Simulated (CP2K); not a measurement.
**PM6 run of CH2F3Si (SMILES [CH2][Si](F)(F)F)**

What is the vertical ionisation energy of CH2F3Si at PM6? 

The calculation is run with CP2K 2026.2.

## (1) The structure to begin with

CH2F3Si: 7 atoms, total charge 0, spin state doublet. As SMILES, `[CH2][Si](F)(F)F`. The coordinates come from a PBE0-D4/def2-TZVP relaxation.

Bond lengths: C1–Si2 1.812 Å, Si2–F3 1.577 Å, Si2–F4 1.578 Å, Si2–F5 1.577 Å, C1–H6 1.084 Å, C1–H7 1.084 Å. Angles: C1–Si2–F3 111.1°, C1–Si2–F4 112.7°, C1–Si2–F5 111.2°, F3–Si2–F4 106.8°, F3–Si2–F5 108.2°, F4–Si2–F5 106.7°, Si2–C1–H6 122.2°, Si2–C1–H7 122.2°, H6–C1–H7 115.6°.

## (2) The energy at PM6

The input, molecule.xyz:

```xyz
7

C     -0.691800     0.401700     0.763500
Si     0.442900    -0.260900    -0.483500
F      0.009400     0.178500    -1.934200
F      0.495400    -1.838000    -0.481100
F      1.916900     0.241300    -0.236600
H     -1.731100     0.616200     0.542200
H     -0.380400     0.593100     1.784100
```

The input, mol.inp:

```
&global
    project mol
    run_type ENERGY
    print_level MEDIUM
&end global

&force_eval
    method QS
    &dft
        multiplicity 2
        lsd T
        &qs
            method PM6
            eps_default 1.0E-10
            &se
                &coulomb
                    cutoff [angstrom] 50
                    rc_range [angstrom] 0
                &end coulomb
                &exchange
                    cutoff [angstrom] 50
                    rc_range [angstrom] 0
                &end exchange
            &end se
        &end qs
        &poisson
            periodic NONE
            poisson_solver ANALYTIC
        &end poisson
        &scf
            scf_guess ATOMIC
            eps_scf 1.0E-06
            max_scf 150
            added_mos 4
            &diagonalization
                algorithm STANDARD
            &end diagonalization
            &mixing
                method DIRECT_P_MIXING
                alpha 0.4
            &end mixing
        &end scf
        &print
            &moments
                periodic F
                reference COM
                max_moment 1
            &end moments
            &mo ON
                energies T
                occupation_numbers T
                ndigits 6
                &each
                    qs_scf 0
                &end each
                add_last NUMERIC
            &end mo
            &hirshfeld OFF
            &end hirshfeld
        &end print
    &end dft
    &subsys
        &cell
            abc 19.6 18.5 19.7
            periodic NONE
        &end cell
        &topology
            coord_file_name molecule.xyz
            coord_file_format XYZ
            &center_coordinates
            &end center_coordinates
        &end topology
    &end subsys
&end force_eval
```

Command:

```bash
$ OMP_NUM_THREADS=1 cp2k.psmp mol.inp > mol.out
```

Log:

```text
CP2K| version string:                                       CP2K version 2026.2
[...]
 GLOBAL| Method name                                                        CP2K
[...]
 GLOBAL| Run type                                                         ENERGY
[...]
                             - Atoms:                                          7
[...]
                             - Spherical basis functions:                     27
[...]
 Number of electrons:                                                         16
[...]
     1 P_Mix/Diag. 0.40E+00    0.0     0.45112014       -55.2597315210 -5.53E+01
[...]
    16 DIIS/Diag.  0.14E-06    0.0     0.00000023       -60.3034448545 -8.77E-12
  *** SCF run converged in    16 steps ***
  Core-core repulsion energy [eV]:                           2052.73944411770117
  Core Hamiltonian energy [eV]:                             -2758.77862055539117
  Two-electron integral energy [eV]:                        -1869.80201874342470
  Electronic energy [eV]:                                   -3693.67962992710363
  Total energy [eV]:                                        -1640.94018580940201
  Atomic reference energy [eV]:                              1629.68339792513598
  Heat of formation [kcal/mol]:                              -259.58771600574482
[...]
 SE_DIPOLE| Moment [Debye]          1.36189176      -0.77673966      -1.49513624
 SE_DIPOLE| Derivative [a.u.]       0.00000000       0.00000000       0.00000000
 ENERGY| Total FORCE_EVAL ( QS ) energy [hartree]            -60.303444854534099
[...]
```

Run time: 0.95 s. Hardware: 1 thread of Intel Xeon 6975P-C (Granite Rapids), shared host; peak memory 0.19 GiB.

## (3) The singlet cation, same level

molecule.xyz is that of step 2.

The input, qs.inp:

```
&GLOBAL
  PROJECT qs
  RUN_TYPE ENERGY
  PRINT_LEVEL MEDIUM
&END GLOBAL
&FORCE_EVAL
  METHOD QS
  &DFT
    CHARGE 1
    &QS
      METHOD PM6
      EPS_DEFAULT 1.0E-10
      &SE
        &COULOMB
          CUTOFF [angstrom] 50
          RC_RANGE [angstrom] 0
        &END COULOMB
        &EXCHANGE
          CUTOFF [angstrom] 50
          RC_RANGE [angstrom] 0
        &END EXCHANGE
      &END SE
    &END QS
    &POISSON
      PERIODIC NONE
      POISSON_SOLVER ANALYTIC
    &END POISSON
    ! SCF settings
    &SCF
      SCF_GUESS ATOMIC
      EPS_SCF 1.0E-06
      MAX_SCF 150
      ADDED_MOS 4
      &DIAGONALIZATION
        ALGORITHM STANDARD
      &END DIAGONALIZATION
      &MIXING
        METHOD DIRECT_P_MIXING
        ALPHA 0.4
      &END MIXING
    &END SCF
    &PRINT
      &MOMENTS
        PERIODIC F
        REFERENCE COM
        MAX_MOMENT 1
      &END MOMENTS
      &MO ON
        ENERGIES T
        OCCUPATION_NUMBERS T
        NDIGITS 6
        &EACH
          QS_SCF 0
        &END EACH
        ADD_LAST NUMERIC
      &END MO
      &HIRSHFELD OFF
      &END HIRSHFELD
    &END PRINT
  &END DFT
  &SUBSYS
    &CELL
      ABC 19.6 18.5 19.7
      PERIODIC NONE
    &END CELL
    &TOPOLOGY
      COORD_FILE_NAME molecule.xyz
      COORD_FILE_FORMAT XYZ
      &CENTER_COORDINATES
      &END CENTER_COORDINATES
    &END TOPOLOGY
  &END SUBSYS
&END FORCE_EVAL
```

Command:

```bash
$ OMP_NUM_THREADS=1 cp2k.psmp -i qs.inp > qs.out 2>&1
```

Log:

```text
CP2K| version string:                                       CP2K version 2026.2
[...]
 GLOBAL| Method name                                                        CP2K
[...]
 GLOBAL| Run type                                                         ENERGY
[...]
                             - Atoms:                                          7
[...]
                             - Spherical basis functions:                     27
[...]
 Number of electrons:                                                         30
[...]
     1 P_Mix/Diag. 0.40E+00    0.0     0.85795035       -54.7115379754 -5.47E+01
[...]
    16 DIIS/Diag.  0.30E-06    0.0     0.00000055       -59.9371836598 -1.22E-11
  *** SCF run converged in    16 steps ***
  Core-core repulsion energy [eV]:                           2052.73944411770117
  Core Hamiltonian energy [eV]:                             -2718.86943823239517
  Two-electron integral energy [eV]:                        -1929.68743546535188
  Electronic energy [eV]:                                   -3683.71315596507065
  Total energy [eV]:                                        -1630.97371184736994
  Atomic reference energy [eV]:                              1629.68339792513598
  Heat of formation [kcal/mol]:                               -29.75534827935225
[...]
 SE_DIPOLE| Moment [Debye]          5.67954020      -3.26553152      -6.24781273
 SE_DIPOLE| Derivative [a.u.]       0.00000000       0.00000000       0.00000000
 ENERGY| Total FORCE_EVAL ( QS ) energy [hartree]            -59.937183659786712
[...]
```

It took 0.89 s on 1 thread of Intel Xeon 6975P-C (Granite Rapids), shared host; peak memory 0.19 GiB.

## (4) Outcome

At PM6:

```
                                           quantity            value
                      doublet CH2F3Si: total energy     -60.30344 Eh
                     doublet CH2F3Si: dipole moment           2.17 D
doublet CH2F3Si: HOMO energy (highest over α and β)        -10.47 eV
 doublet CH2F3Si: LUMO energy (lowest over α and β)         -1.01 eV
                 doublet CH2F3Si: heat of formation  -259.6 kcal/mol
                       singlet cation: total energy     -59.93718 Eh
                        singlet cation: HOMO energy        -19.55 eV
                        singlet cation: LUMO energy         -9.49 eV
                      singlet cation: HOMO–LUMO gap         10.05 eV
                  singlet cation: heat of formation   -29.8 kcal/mol
 vertical ionisation energy (to the singlet cation)         9.966 eV
```

Removing an electron at fixed nuclei costs 9.97 eV (230 kcal/mol).
